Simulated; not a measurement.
# ReS: magnetic states

The task, for ReS: relax the cell, then find which magnetic order is lowest, then follow the energy without spin against volume.

Program: an electronic-structure code. Level of theory: DFT PBE, scalar-relativistic, plane waves, PAW. These are calculated values, not measurements.

## 1. The structure to begin with

Symmetry: F-43m, No. 216, cubic system. The conventional cell has a = 5.031 Å, b = 5.031 Å, c = 5.031 Å, α = 90.00°, β = 90.00°, γ = 90.00°. Around Re (site symmetry -43m) lie 4 S at 2.18 Å. S (site symmetry -43m) has 4 Re at 2.18 Å as nearest neighbours.

Coordinates:

```
CELL_PARAMETERS angstrom
0.00000 2.51527 2.51527
2.51527 0.00000 2.51527
2.51527 2.51527 0.00000
ATOMIC_POSITIONS crystal
Re 0.00000 0.00000 0.00000
S 0.25000 0.25000 0.25000
```

This is a hypothetical structure, made by putting the elements on a prototype's sites.

## 2. A first look at the start

File input.yaml:

```yaml
crystal:
  lattice:
    - [0.0, 2.5152718246, 2.5152718246]
    - [2.5152718246, 0.0, 2.5152718246]
    - [2.5152718246, 2.5152718246, 0.0]
  atoms:
    - { symbol: Re, position: [0.0, 0.0, 0.0], spin: 2.0 }
    - { symbol: S, position: [0.25, 0.25, 0.25] }
basis:
  ecutwfc: 420
kpoints:
  mp_grid: { grid: [6, 6, 6] }
hamiltonian:
  xc: pbe
scf:
  occupations: { method: gaussian, width: 0.1 }
  lower_state_search: "off"
output:
  forces: true
  stress: true
  eigenvalues: true
  populations: true
magnetization:
  spin_polarized: true
```

Started as:

```bash
dft run input.yaml --threads 1 --pin off --max-ram 2560MiB --backend cpu --events-out ev --progress --plain --runs-dir out
```

What it wrote, cut to the lines that bear on the results:

```text
Warning: RAYON_NUM_THREADS=1 ignored (pool sized by the plan → 1); use --threads N
[...]
Pseudopotentials: kind: paw
Pseudopotential: Re, paw, valence charge 15, recommended cutoff 420 eV (normal), Re.paw
Pseudopotential: S, paw, valence charge 6, recommended cutoff 420 eV (normal), S.paw
Functional definition: PBE
[...]
Crystal: 2 atoms, lattice volume = 31.826 Å³
Basis set: ecut = 420 eV, 609 PW (Γ), exchange–correlation on 48×48×48 points (8 copies of the dense FFT grid, shifted against one another)
Bands: 16, of which v1, the nominal top of the filled ones, is band 11 counted from 1 (10 counted from 0)
Symmetry: 24 space group operations
Space group: F-43m (ITA 216), of the structure as read, at distance tolerance 3.2e-5 Å
Magnetic group: BNS 216.74 (UNI 1576), of the structure as read, at distance tolerance 3.2e-5 Å
k-points: 16 of 216 (time reversal used)
[...]
WARN: the starting moments were not kept: the SCF closed with an absolute magnetisation of 9.7e-6 μB, where they sum to 2 μB in size (1 site). That is at most 0.1 of that sum. Measured as dr2_m measures the in/out step, that magnetisation stands 2.1e-11 eV from none, at or under the [...]
Free energy (F): -11769.194613 eV
[...]
E sigma→0 (E₀):  -11769.188777 eV
Entropy (-TS):   -0.011672 eV (-5.836 meV/atom)
Fermi energy:    15.872731 eV
[...]
--- Forces (eV/Å), atoms counted from 1 ---
  atom   1  Re    -0.00000000     0.00000000     0.00000000
  atom   2  S     -0.00000000     0.00000000     0.00000000
[...]
--- Stress (GPa, compression-positive) ---
       27.815808      -0.000000       0.000000
       -0.000000      27.815808      -0.000000
        0.000000      -0.000000      27.815808
  P = ⅓ Tr σ = 27.8158 GPa (278.158 kbar)
--- Band table (eV; the first three rows and the last of 32) ---
  k-point 0 ↑: bands = ["-63.5649", "-25.6377", "-25.6377", "-25.6377", "-0.5545", "9.0672", "9.0672", "9.0672", "14.4920", "14.4920", "17.5582", "21.2301", "21.2301", "21.2301", "24.9881", "24.9881"]
[...]
--- Löwdin populations: 2 sites ---
  site symbol       q [e]    m [muB]
     0     Re     14.9858     0.0000
     1      S      5.6686     0.0000
  spilling = 0.016456 (of n_electrons = 21.000000)
```

It took 3.8 s on 1 thread of Arm Neoverse V1, shared host; peak memory 0.27 GiB.

Per atom:

| atom | Löwdin electrons |
| --- | --- |
| Re1 | 14.99 |
| S2 | 5.67 |

The Löwdin counts miss 0.35 of the 21 electrons, which the atomic orbitals do not span, so they are no charges.

Read-out: pressure 27.8 GPa, largest force 0.00 eV/Å, gap on this mesh none (metal). With stress or forces this large, a rough relaxation on a coarse mesh goes ahead of the careful one.

## 3. Rough relaxation on the coarse mesh

File input.yaml:

```yaml
crystal:
  lattice:
    - [0.0, 2.5152718246, 2.5152718246]
    - [2.5152718246, 0.0, 2.5152718246]
    - [2.5152718246, 2.5152718246, 0.0]
  atoms:
    - { symbol: Re, position: [0.0, 0.0, 0.0] }
    - { symbol: S, position: [0.25, 0.25, 0.25] }
basis:
  ecutwfc: 420
kpoints:
  mp_grid: { grid: [8, 8, 8] }
hamiltonian:
  xc: pbe
scf:
  occupations: { method: gaussian, width: 0.1 }
output:
  forces: true
  stress: true
  eigenvalues: true
relax:
  adjacent_minimum: "off"
  f_tol: 0.05
  max_steps: 80
  cell: { stress_tol: 0.5 }
```

Started as:

```bash
dft run input.yaml --threads 1 --pin off --max-ram 2560MiB --backend cpu --events-out ev --progress --plain --runs-dir out
```

What it wrote:

```text
Warning: RAYON_NUM_THREADS=1 ignored (pool sized by the plan → 1); use --threads N
Engine: dft, aarch64-unknown-linux-gnu
Pseudopotentials: kind: paw
Pseudopotential: Re, paw, valence charge 15, recommended cutoff 420 eV (normal), Re.paw
Pseudopotential: S, paw, valence charge 6, recommended cutoff 420 eV (normal), S.paw
Functional definition: PBE
  parameter kappa = 0.804
  parameter beta = 0.06672455060314922
  exchange = pbe_x(kappa = kappa, mu = beta*pi^2/3)
  correlation = pbe_c(beta = beta)
Crystal: 2 atoms, lattice volume = 31.826 Å³
Basis set: ecut = 420 eV, 609 PW (Γ), exchange–correlation on 48×48×48 points (8 copies of the dense FFT grid, shifted against one another)
Bands: 15, of which v1, the nominal top of the filled ones, is band 11 counted from 1 (10 counted from 0)
Symmetry: 24 space group operations
Space group: F-43m (ITA 216), of the structure as read, at distance tolerance 3.2e-5 Å
k-points: 29 of 512 (time reversal used)
Non-local potential: Re, projectors of the file, l = 0: 3, l = 1: 2, l = 2: 2, l = 3: 1
Non-local potential: S, projectors of the file, l = 0: 2, l = 1: 2, l = 2: 2
PAW form: soft (Blöchl's): semilocal exchange-correlation on the pseudo side does not see the compensation charge
PAW one-centre angular grid: Re, 590 points (default); XC on 64 Gauss nodes
PAW one-centre angular grid: S, 110 points (default); XC on 64 Gauss nodes
Initial density: superposition of atomic densities (neutral atoms: chi_scale 0, normalization atom), corrected by the library's trained network
Initial wavefunctions: pseudopotential atomic-orbital guess
Functional: x = pbe(κ = 0.804, μ = 0.2195149727645171), c = pbe(β = 0.06672455060314922)
SCF iter   1: F=—  HF=-11769.168205 eV  |F-HF|=—  |Δ(HF+E_count)|=         —  Δρ=7.64e-3  dr2=1.23e-2  ethr=1.77e-3  ⟨swp⟩=5.1  Hψ=2489  notcnv=0
preconditioner: auto → Kerker (q_TF=auto, 2.546 Å⁻¹)  [metal: Δε(μ)=0.067 eV  Ē_g=10.642 eV  σ=0.100 eV  W_gap=0.36  n_scr=14 (ndim 8)  ℏωp=23.7 eV  f_vac=0.002  D(μ)=2.45/eV (n_scr^D=26)]
SCF iter   2: F=—  HF=-11769.164901 eV  |F-HF|=—  |Δ(HF+E_count)|=   3.30e-3  Δρ=4.14e-3  dr2=2.74e-3  ethr=5.88e-5  ⟨swp⟩=1.1  Hψ=681  notcnv=0
SCF iter   3: F=—  HF=-11769.166368 eV  |F-HF|=—  |Δ(HF+E_count)|=   1.47e-3  Δρ=1.12e-3  dr2=3.52e-4  ethr=1.30e-5  ⟨swp⟩=2.3  Hψ=580  notcnv=0
SCF iter   4: F=—  HF=-11769.166612 eV  |F-HF|=—  |Δ(HF+E_count)|=   2.44e-4  Δρ=2.90e-4  dr2=4.14e-5  ethr=1.68e-6  ⟨swp⟩=2.1  Hψ=546  notcnv=0
SCF iter   5: F=—  HF=-11769.166616 eV  |F-HF|=—  |Δ(HF+E_count)|=   3.86e-6  Δρ=7.08e-5  dr2=1.20e-6  ethr=1.97e-7  ⟨swp⟩=2.2  Hψ=578  notcnv=0
SCF iter   6: F=-11769.166616 eV  HF=-11769.166616 eV  |F-HF|=8.88e-10  |Δ(HF+E_count)|=   5.51e-8  Δρ=1.21e-5  dr2=4.45e-8  ethr=4.76e-10  ⟨swp⟩=4.9  Hψ=1978  notcnv=0
SCF 1 converged in 6 iterations: F = -11769.166616 eV  dr2 = 4.45e-8
relax step   1: F+E_penalty+E_count = -11769.16661578 eV  Δ(F+E_penalty+E_count) = +0.000e0 eV  max|allowed force component| = 1.619e-17 eV/Å  Δτ_max = 0.0000 Å  P = +27.983 GPa  Ω = 31.826 Å³  (6 SCF iters, dr2 threshold 1.00e-7 eV, accepted)
Crystal: 2 atoms, lattice volume = 36.229 Å³
Basis set: ecut = 420 eV, 725 PW (Γ), exchange–correlation on 48×48×48 points (8 copies of the dense FFT grid, shifted against one another)
Initial density: handed on by an earlier stage of this run
Initial wavefunctions: those handed on with the density
iter 1 solved again at ethr=2.10e-4 eV; its pass at ethr=3.10e-3 eV (dr2=4.42e-2 eV) is discarded
SCF iter   1: F=—  HF=-11769.490904 eV  |F-HF|=—  |Δ(HF+E_count)|=         —  Δρ=1.02e-2  dr2=4.41e-2  ethr=2.10e-4  ⟨swp⟩=1.0  Hψ=2775  notcnv=0
preconditioner: auto → Kerker (q_TF=auto, 2.491 Å⁻¹)  [metal: Δε(μ)=0.031 eV  Ē_g=9.598 eV  σ=0.100 eV  W_gap=0.18  n_scr=14 (ndim 8)  ℏωp=22.2 eV  f_vac=0.006  D(μ)=2.75/eV (n_scr^D=26)]
SCF iter   2: F=—  HF=-11769.483075 eV  |F-HF|=—  |Δ(HF+E_count)|=   7.83e-3  Δρ=6.33e-3  dr2=1.92e-2  ethr=2.10e-4  ⟨swp⟩=1.0  Hψ=435  notcnv=0
SCF iter   3: F=—  HF=-11769.477905 eV  |F-HF|=—  |Δ(HF+E_count)|=   5.17e-3  Δρ=1.29e-3  dr2=6.91e-4  ethr=9.14e-5  ⟨swp⟩=2.1  Hψ=576  notcnv=0
SCF iter   4: F=—  HF=-11769.478279 eV  |F-HF|=—  |Δ(HF+E_count)|=   3.75e-4  Δρ=5.76e-4  dr2=1.53e-4  ethr=3.29e-6  ⟨swp⟩=2.1  Hψ=598  notcnv=0
SCF iter   5: F=—  HF=-11769.478374 eV  |F-HF|=—  |Δ(HF+E_count)|=   9.49e-5  Δρ=1.40e-4  dr2=7.51e-6  ethr=7.28e-7  ⟨swp⟩=2.0  Hψ=594  notcnv=0
SCF iter   6: F=—  HF=-11769.478386 eV  |F-HF|=—  |Δ(HF+E_count)|=   1.22e-5  Δρ=3.12e-5  dr2=5.15e-7  ethr=3.58e-8  ⟨swp⟩=2.0  Hψ=615  notcnv=0
SCF iter   7: F=-11769.478387 eV  HF=-11769.478387 eV  |F-HF|=1.18e-8  |Δ(HF+E_count)|=   5.96e-7  Δρ=8.91e-6  dr2=3.60e-8  ethr=9.52e-10  ⟨swp⟩=5.9  Hψ=1918  notcnv=0
SCF 2 converged in 7 iterations: F = -11769.478387 eV  dr2 = 3.60e-8
relax step   2: F+E_penalty+E_count = -11769.47838698 eV  Δ(F+E_penalty+E_count) = -3.118e-1 eV  max|allowed force component| = 9.483e-17 eV/Å  Δτ_max = 0.0000 Å  P = -1.748 GPa  Ω = 36.229 Å³  energy of the carried Pulay correction = -2.245e-3 eV  (7 SCF iters, dr2 threshold 2.00e-7 eV, accepted)
Crystal: 2 atoms, lattice volume = 35.936 Å³
iter 1 solved again at ethr=6.84e-7 eV; its pass at ethr=3.10e-3 eV (dr2=1.44e-4 eV) is discarded
SCF iter   1: F=—  HF=-11769.480500 eV  |F-HF|=—  |Δ(HF+E_count)|=         —  Δρ=5.79e-4  dr2=1.28e-4  ethr=6.84e-7  ⟨swp⟩=2.0  Hψ=2639  notcnv=0
preconditioner: auto → Kerker (q_TF=auto, 2.495 Å⁻¹)  [metal: Δε(μ)=0.030 eV  Ē_g=9.682 eV  σ=0.100 eV  W_gap=0.17  n_scr=14 (ndim 8)  ℏωp=22.3 eV  f_vac=0.000  D(μ)=2.68/eV (n_scr^D=26)]
SCF iter   2: F=—  HF=-11769.480459 eV  |F-HF|=—  |Δ(HF+E_count)|=   4.04e-5  Δρ=3.58e-4  dr2=5.55e-5  ethr=6.08e-7  ⟨swp⟩=1.0  Hψ=435  notcnv=0
SCF iter   3: F=—  HF=-11769.480444 eV  |F-HF|=—  |Δ(HF+E_count)|=   1.58e-5  Δρ=6.90e-5  dr2=1.94e-6  ethr=2.64e-7  ⟨swp⟩=2.4  Hψ=602  notcnv=0
SCF iter   4: F=—  HF=-11769.480444 eV  |F-HF|=—  |Δ(HF+E_count)|=   8.20e-7  Δρ=3.02e-5  dr2=4.21e-7  ethr=9.23e-9  ⟨swp⟩=2.2  Hψ=604  notcnv=0
SCF iter   5: F=-11769.480445 eV  HF=-11769.480445 eV  |F-HF|=2.28e-8  |Δ(HF+E_count)|=   2.47e-7  Δρ=7.77e-6  dr2=2.17e-8  ethr=9.52e-10  ⟨swp⟩=5.0  Hψ=1777  notcnv=0
SCF 3 converged in 5 iterations: F = -11769.480445 eV  dr2 = 2.17e-8
relax step   3: F+E_penalty+E_count = -11769.48044464 eV  Δ(F+E_penalty+E_count) = -2.058e-3 eV  max|allowed force component| = 5.551e-17 eV/Å  Δτ_max = 0.0000 Å  P = -0.344 GPa  Ω = 35.936 Å³  energy of the carried Pulay correction = -2.105e-3 eV  (5 SCF iters, dr2 threshold 2.00e-7 eV, accepted)
Basis set: ecut = 420 eV, 725 PW (Γ), exchange–correlation on 50×50×50 points (8 copies of the dense FFT grid, shifted against one another)
Initial wavefunctions: pseudopotential atomic-orbital guess (no wavefunctions were taken with the density)
iter 1 solved again at ethr=8.33e-8 eV; its pass at ethr=3.10e-3 eV (dr2=1.75e-5 eV) is discarded
SCF iter   1: F=—  HF=-11769.482766 eV  |F-HF|=—  |Δ(HF+E_count)|=         —  Δρ=2.65e-4  dr2=3.23e-6  ethr=8.33e-8  ⟨swp⟩=3.0  Hψ=3610  notcnv=0
preconditioner: auto → Kerker (q_TF=auto, 2.495 Å⁻¹)  [metal: Δε(μ)=0.030 eV  Ē_g=9.680 eV  σ=0.100 eV  W_gap=0.17  n_scr=14 (ndim 8)  ℏωp=22.3 eV  f_vac=0.000  D(μ)=2.68/eV (n_scr^D=26)]
SCF iter   2: F=—  HF=-11769.482758 eV  |F-HF|=—  |Δ(HF+E_count)|=   7.43e-6  Δρ=1.37e-4  dr2=8.11e-7  ethr=1.54e-8  ⟨swp⟩=2.0  Hψ=675  notcnv=0
SCF iter   3: F=—  HF=-11769.482761 eV  |F-HF|=—  |Δ(HF+E_count)|=   2.92e-6  Δρ=6.93e-6  dr2=4.72e-9  ethr=3.86e-9  ⟨swp⟩=2.0  Hψ=737  notcnv=0
SCF iter   4: F=-11769.482761 eV  HF=-11769.482761 eV  |F-HF|=5.84e-10  |Δ(HF+E_count)|=   7.32e-9  Δρ=1.22e-6  dr2=4.90e-10  ethr=9.52e-12  ⟨swp⟩=4.6  Hψ=1486  notcnv=0
SCF 4 converged in 4 iterations: F = -11769.482761 eV  dr2 = 4.90e-10
relax step   4: F+E_penalty+E_count = -11769.48276100 eV  Δ(F+E_penalty+E_count) = -2.316e-3 eV  max|allowed force component| = 4.163e-17 eV/Å  Δτ_max = 0.0000 Å  P = -0.318 GPa  Ω = 35.936 Å³  stress off target by 3.18e-1 GPa  SCF on the basis re-selected at this cell (its energy is not comparable with the rows above)  (4 SCF iters)
basis re-selected at this cell: Δ(F+E_penalty+E_count) = -2.316e-3 eV, ΔP = +0.026 GPa vs the last step (what re-selecting the basis moved, of the pressure what is left beyond the Pulay correction that the steps carried, after the strain that the cell walked since its last selection, with what the two solves' SCF thresholds leave and, on support functions, any second-order correction that the steps lacked; it is no measure of the basis error at this ecutwfc). The dense FFT grid was sized anew with the basis: this SCF ran on 25×25×25 points, the steps before it on 24×24×24, so part of this shift can come from that change (see relax.cell in the input reference). This SCF's stress stands 3.18e-1 GPa from its target on what of the cell is left free (relax.cell.stress_tol is 5.00e-1 GPa) and its largest allowed force component is 4.16e-17 eV/Å (relax.f_tol is 5.00e-2 eV/Å): within both
SCF converged after 4 iterations
Free energy (F): -11769.482761 eV
Harris-Foulkes:  -11769.482761 eV  (|F-HF|=5.84e-10)
Internal energy: -11769.469369 eV  (E = F + TS)
E sigma→0 (E₀):  -11769.476065 eV
Entropy (-TS):   -0.013392 eV (-6.696 meV/atom)
Fermi energy:    13.638250 eV
--- Per-component energies (eV) ---
  E_band       = -193.460739
  E_kinetic    = 652.237894
  E_local      = -1409.565820  (includes V_loc(G=0)·N_el)
  E_nonlocal   = 79.599174
  E_hartree    = 512.325926
  E_xc         = -500.420997
  E_vxc        = -390.966482  (∫ρ·V_xc dr)
  E_paw        = -9260.533997  (= ΣΔE_a)
  E_vpaw       = -149.417050  (= ΣTr[D̂ρ^β])
  E_aug_tail   = -0.000074  (compensation charges beyond the density's cutoff)
  E_ewald      = -1843.111475
  E_smearing   = -0.013392  (= −TS)
  E_closure    = 0.000000  (closes the sum)
  Σ components = -11769.482761   (vs F -11769.482761, Δ=0.00e0)
--- Forces (eV/Å), atoms counted from 1 ---
  atom   1  Re    -0.00000000     0.00000000     0.00000000
  atom   2  S     -0.00000000     0.00000000     0.00000000
  max |Σ_I F_I| component: 2.31e-16 eV/Å
--- Stress (GPa, compression-positive) ---
       -0.317533       0.000000       0.000000
        0.000000      -0.317533      -0.000000
        0.000000       0.000000      -0.317533
  P = ⅓ Tr σ = -0.3175 GPa (-3.175 kbar)
--- Band table (eV; the first three rows and the last of 29) ---
  k-point 0: bands = ["-65.9223", "-27.9190", "-27.9190", "-27.9190", "-2.1310", "7.4238", "7.4238", "7.4238", "12.5025", "12.5025", "14.8587", "18.4068", "18.4068", "18.4068", "21.7577"]
  k-point 1: bands = ["-65.9221", "-27.9293", "-27.9206", "-27.9206", "-1.9846", "7.2174", "7.5111", "7.5111", "12.4298", "12.4298", "15.4524", "17.7274", "18.3803", "18.3803", "20.9096"]
  k-point 2: bands = ["-65.9215", "-27.9543", "-27.9243", "-27.9243", "-1.6200", "6.8768", "7.7049", "7.7049", "12.4174", "12.4174", "15.5432", "17.1474", "17.7807", "17.7807", "20.1523"]
  k-point 28: bands = ["-65.9201", "-27.9757", "-27.9583", "-27.9449", "-0.7164", "7.2121", "7.2884", "8.9398", "11.1033", "12.2434", "13.5782", "14.8455", "16.3053", "21.3265", "21.5199"]
--- Relaxed structure (3 steps of the walk, 3 accepted, 1 SCFs on fresh bases) ---
  F+E_penalty+E_count = -11769.48276100 eV   max|allowed force component| = 4.163e-17 eV/Å   (the final SCF, on the basis selected at the relaxed cell)
  cell:  # Å, volume = 35.9364 Å³
    - [1.5693745861318414e-32, 2.6191970078124984, 2.6191970078124984]
    - [2.6191970078124984, -3.97439018565856e-33, 2.6191970078124984]
    - [2.6191970078124984, 2.6191970078124984, -9.171669659212067e-34]
  atoms:
    - { symbol: Re, position: [1.2251112905101707e-33, -2.348129973477827e-33, -5.104630377125714e-34] }
    - { symbol: S, position: [0.25, 0.25, 0.25] }
```

Wall time 7.1 s (1 thread of Arm Neoverse V1, shared host); peak memory 0.3 GiB.

The steps of the relaxation:

| step | energy from step 1 (eV/cell) | largest force component (eV/Å) | pressure (GPa) | volume (Å³) |
| --- | --- | --- | --- | --- |
| 1 | 0.0000 | 0.0000 | 27.98 | 31.83 |
| 2 | -0.3118 | 0.0000 | -1.75 | 36.23 |
| 3 | -0.3138 | 0.0000 | -0.34 | 35.94 |
| 4 | -0.3161 | 0.0000 | -0.32 | 35.94 |

Step 1 is the start. Step 4 repeats the geometry before it on a plane-wave basis chosen anew for that cell, so its energy need not be comparable with the rows above.

Lengths and angles in the start's conventional setting:

|  | before | after | change |
| --- | --- | --- | --- |
| a (Å) | 5.031 | 5.238 | +4.1 % |
| b (Å) | 5.031 | 5.238 | +4.1 % |
| c (Å) | 5.031 | 5.238 | +4.1 % |
| volume (Å³/atom) | 15.91 | 17.97 | +12.9 % |
| shortest distance (Å) | 2.178 | 2.268 | +4.1 % |
| space group (0.01 Å) | F-43m | F-43m | same |

Forces and stress were held to the start's 24 operations: a distortion of lower symmetry was not tested.

## 4. Full relaxation

File input.yaml:

```yaml
crystal:
  lattice:
    - [0.0, 2.6191970078, 2.6191970078]
    - [2.6191970078, 0.0, 2.6191970078]
    - [2.6191970078, 2.6191970078, 0.0]
  atoms:
    - { symbol: Re, position: [0.0, 0.0, 0.0] }
    - { symbol: S, position: [0.25, 0.25, 0.25] }
basis:
  ecutwfc: 420
kpoints:
  mp_grid: { grid: [14, 14, 14] }
hamiltonian:
  xc: pbe
scf:
  occupations: { method: gaussian, width: 0.1 }
output:
  forces: true
  stress: true
  eigenvalues: true
relax:
  adjacent_minimum: "off"
  f_tol: 0.01
  max_steps: 80
  cell: { stress_tol: 0.05 }
```

Started as:

```bash
dft run input.yaml --threads 1 --pin off --max-ram 2560MiB --backend cpu --events-out ev --progress --plain --runs-dir out
```

What it wrote, cut to the lines that bear on the results:

```text
Warning: RAYON_NUM_THREADS=1 ignored (pool sized by the plan → 1); use --threads N
[...]
Pseudopotentials: kind: paw
Pseudopotential: Re, paw, valence charge 15, recommended cutoff 420 eV (normal), Re.paw
Pseudopotential: S, paw, valence charge 6, recommended cutoff 420 eV (normal), S.paw
Functional definition: PBE
[...]
Crystal: 2 atoms, lattice volume = 35.936 Å³
[...]
  F+E_penalty+E_count = -11769.46607747 eV   max|allowed force component| = 6.014e-17 eV/Å   (the final SCF, on the basis selected at the relaxed cell)
  cell:  # Å, volume = 35.9044 Å³
    - [-2.5476860164477963e-35, 2.6184186833624525, 2.6184186833624525]
    - [2.6184186833624525, -1.2483661480594193e-33, 2.6184186833624525]
    - [2.6184186833624525, 2.6184186833624525, -1.6305190505265886e-33]
  atoms:
    - { symbol: Re, position: [1.3174360208177526e-34, -8.885033628770889e-35, -3.033166652580408e-34] }
    - { symbol: S, position: [0.25, 0.25, 0.25] }
```

Run time: 20 s. Hardware: 1 thread of Arm Neoverse V1, shared host; peak memory 0.36 GiB.

Step by step:

| step | energy from step 1 (eV/cell) | largest force component (eV/Å) | pressure (GPa) | volume (Å³) |
| --- | --- | --- | --- | --- |
| 1 | 0.0000 | 0.0000 | -0.15 | 35.94 |
| 2 | 0.0000 | 0.0000 | 0.01 | 35.90 |
| 3 | 0.0000 | 0.0000 | 0.01 | 35.90 |

Step 1 is the start. Step 3 repeats the geometry before it on a plane-wave basis chosen anew for that cell, so its energy need not be comparable with the rows above.

Lengths and angles in the start's conventional setting:

|  | before | after | change |
| --- | --- | --- | --- |
| a (Å) | 5.238 | 5.237 | 0.0 % |
| b (Å) | 5.238 | 5.237 | 0.0 % |
| c (Å) | 5.238 | 5.237 | 0.0 % |
| volume (Å³/atom) | 17.97 | 17.95 | -0.1 % |
| shortest distance (Å) | 2.268 | 2.268 | 0.0 % |
| space group (0.01 Å) | F-43m | F-43m | same |

Forces and stress were held to the start's 24 operations: a distortion of lower symmetry was not tested.

## 5. Start: large parallel starting moments

File input.yaml:

```yaml
crystal:
  lattice:
    - [0.0, 2.6184186834, 2.6184186834]
    - [2.6184186834, 0.0, 2.6184186834]
    - [2.6184186834, 2.6184186834, 0.0]
  atoms:
    - { symbol: Re, position: [0.0, 0.0, 0.0], spin: 3.5 }
    - { symbol: S, position: [0.25, 0.25, 0.25] }
basis:
  ecutwfc: 420
kpoints:
  mp_grid: { grid: [14, 14, 14] }
hamiltonian:
  xc: pbe
scf:
  occupations: { method: gaussian, width: 0.1 }
output:
  forces: true
  stress: true
  eigenvalues: true
  populations: true
magnetization:
  spin_polarized: true
```

Started as:

```bash
dft run input.yaml --threads 1 --pin off --max-ram 2560MiB --backend cpu --events-out ev --progress --plain --runs-dir out
```

What it wrote, cut to the lines that bear on the results:

```text
Warning: RAYON_NUM_THREADS=1 ignored (pool sized by the plan → 1); use --threads N
[...]
Pseudopotentials: kind: paw
Pseudopotential: Re, paw, valence charge 15, recommended cutoff 420 eV (normal), Re.paw
Pseudopotential: S, paw, valence charge 6, recommended cutoff 420 eV (normal), S.paw
Functional definition: PBE
[...]
Crystal: 2 atoms, lattice volume = 35.904 Å³
Basis set: ecut = 420 eV, 725 PW (Γ), exchange–correlation on 50×50×50 points (8 copies of the dense FFT grid, shifted against one another)
[...]
WARN: the starting moments were not kept: the SCF closed with an absolute magnetisation of 2.3e-6 μB, where they sum to 3.5 μB in size (1 site). That is at most 0.1 of that sum. Measured as dr2_m measures the in/out step, that magnetisation stands 1.4e-12 eV from none, at or under the [...]
--- Stress (GPa, compression-positive) ---
        0.010034       0.000000       0.000000
        0.000000       0.010034      -0.000000
        0.000000      -0.000000       0.010034
  P = ⅓ Tr σ = 0.0100 GPa (0.100 kbar)
--- Band table (eV; the first three rows and the last of 208) ---
  k-point 0 ↑: bands = ["-65.9001", "-27.8979", "-27.8979", "-27.8979", "-2.1193", "7.4370", "7.4370", "7.4370", "12.5192", "12.5192", "14.8770", "18.4288", "18.4288", "18.4288", "21.7804", "21.7804", "21.7804"]
[...]
--- Löwdin populations: 2 sites ---
  site symbol       q [e]    m [muB]
     0     Re     14.8904    -0.0000
     1      S      5.7909    -0.0000
  spilling = 0.015175 (of n_electrons = 21.000000)
```

Run time: 25 s. Hardware: 1 thread of Arm Neoverse V1, shared host; peak memory 0.41 GiB.

Result: -5884.7297 eV/atom at zero smearing, pressure 0.01 GPa and no gap on the mesh. The moments have vanished. The log warns that the starting moments were lost.

[end of part 1 of 2]
